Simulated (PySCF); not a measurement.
# GeH4 (germane) at r2SCAN/def2-TZVP

What is the vertical ionisation energy of GeH4 (germane) at r2SCAN/def2-TZVP? The job is set up through a Python script.

The results are computed with PySCF 2.14.0.

3 further runs of the same task are left out: 3 set aside as unsound or not needed. Runs told in other sessions of the task aren't counted.

## Step 1: Starting point

GeH4: 5 atoms, total charge 0, spin state singlet. SMILES: `[GeH4]`. The coordinates come from a PBE0-D4/def2-TZVP relaxation.

Bond lengths: Ge1–H2 1.534 Å, Ge1–H3 1.534 Å, Ge1–H4 1.534 Å, Ge1–H5 1.534 Å. Angles: H2–Ge1–H3 109.5°, H2–Ge1–H4 109.5°, H2–Ge1–H5 109.5°, H3–Ge1–H4 109.5°, H3–Ge1–H5 109.5°, H4–Ge1–H5 109.5°.

## Step 2: A single-point energy at r2SCAN/def2-TZVP

calc.py reads:

```python
from pyscf import gto, dft

molecule = gto.Mole()
molecule.atom = '''
Ge       0.000100       0.000100       0.000000
H        1.148100      -0.756300       0.680600
H       -1.238800      -0.030000       0.904200
H       -0.329200      -0.669100      -1.340600
H        0.419800       1.455400      -0.244100
'''
molecule.max_memory = 1860
molecule.basis = 'def2-tzvp'
molecule.verbose = 3
molecule.spin = 0
molecule.build()

mf = dft.RKS(molecule, xc='r2scan')
mf.conv_tol = 1e-10
mf.grids.level = 5
mf.kernel()
if not mf.converged:
    mf = mf.newton().run(mf.mo_coeff, mf.mo_occ)

etot = mf.e_tot
print('E = %.10f Eh' % etot)
```

The run is started by

```bash
OMP_NUM_THREADS=1 python calc.py
```

Log:

```text
converged SCF energy = -2079.37334023607
E = -2079.3733402361 Eh
```

It took 15 s on 1 thread of Arm Neoverse V1, shared host; peak memory 0.37 GiB.

## Step 3: The doublet cation, same level

calc.py reads:

```python
from pyscf import gto, dft

system = gto.Mole()
system.atom = '''
Ge     0.000100     0.000100     0.000000
H      1.148100    -0.756300     0.680600
H     -1.238800    -0.030000     0.904200
H     -0.329200    -0.669100    -1.340600
H      0.419800     1.455400    -0.244100
'''
system.spin = 1
system.verbose = 3
system.max_memory = 1860
system.basis = 'def2-tzvp'
system.charge = 1
system.build()

myscf = dft.UKS(system)
myscf.xc = 'r2scan'
myscf.grids.level = 5
myscf.conv_tol = 1e-10
myscf.kernel()
if not myscf.converged:
    myscf = myscf.newton().run(myscf.mo_coeff, myscf.mo_occ)

e_tot = myscf.e_tot
print('Final energy', e_tot)
```

The run is started by

```bash
OMP_NUM_THREADS=1 python calc.py
```

Log:

```text
converged SCF energy = -2078.92928422592  <S^2> = 0.76133689  2S+1 = 2.0113049
Final energy -2078.929284225916
```

Run time: 49 s. Hardware: 1 thread of Arm Neoverse V1, shared host; peak memory 0.42 GiB.

## Step 4: Outcome

Level: r2SCAN/def2-TZVP.

| quantity | value |
| --- | --- |
| singlet GeH4: total energy | -2079.37334 Eh |
| singlet GeH4: dipole moment | 0.00 D |
| singlet GeH4: HOMO energy | -8.71 eV |
| singlet GeH4: LUMO energy | 0.72 eV |
| singlet GeH4: HOMO–LUMO gap | 9.43 eV |
| doublet cation: total energy | -2078.92928 Eh |
| doublet cation: HOMO energy (highest over α and β) | -15.84 eV |
| doublet cation: LUMO energy (lowest over α and β) | -15.47 eV |
| doublet cation: ⟨S²⟩ | 0.761 |
| vertical ionisation energy (to the doublet cation) | 12.083 eV |

**Reading.** Removing an electron at fixed nuclei costs 12.08 eV (279 kcal/mol). The negative HOMO energy of the first species, 8.71 eV, lies 3.38 eV below that difference.
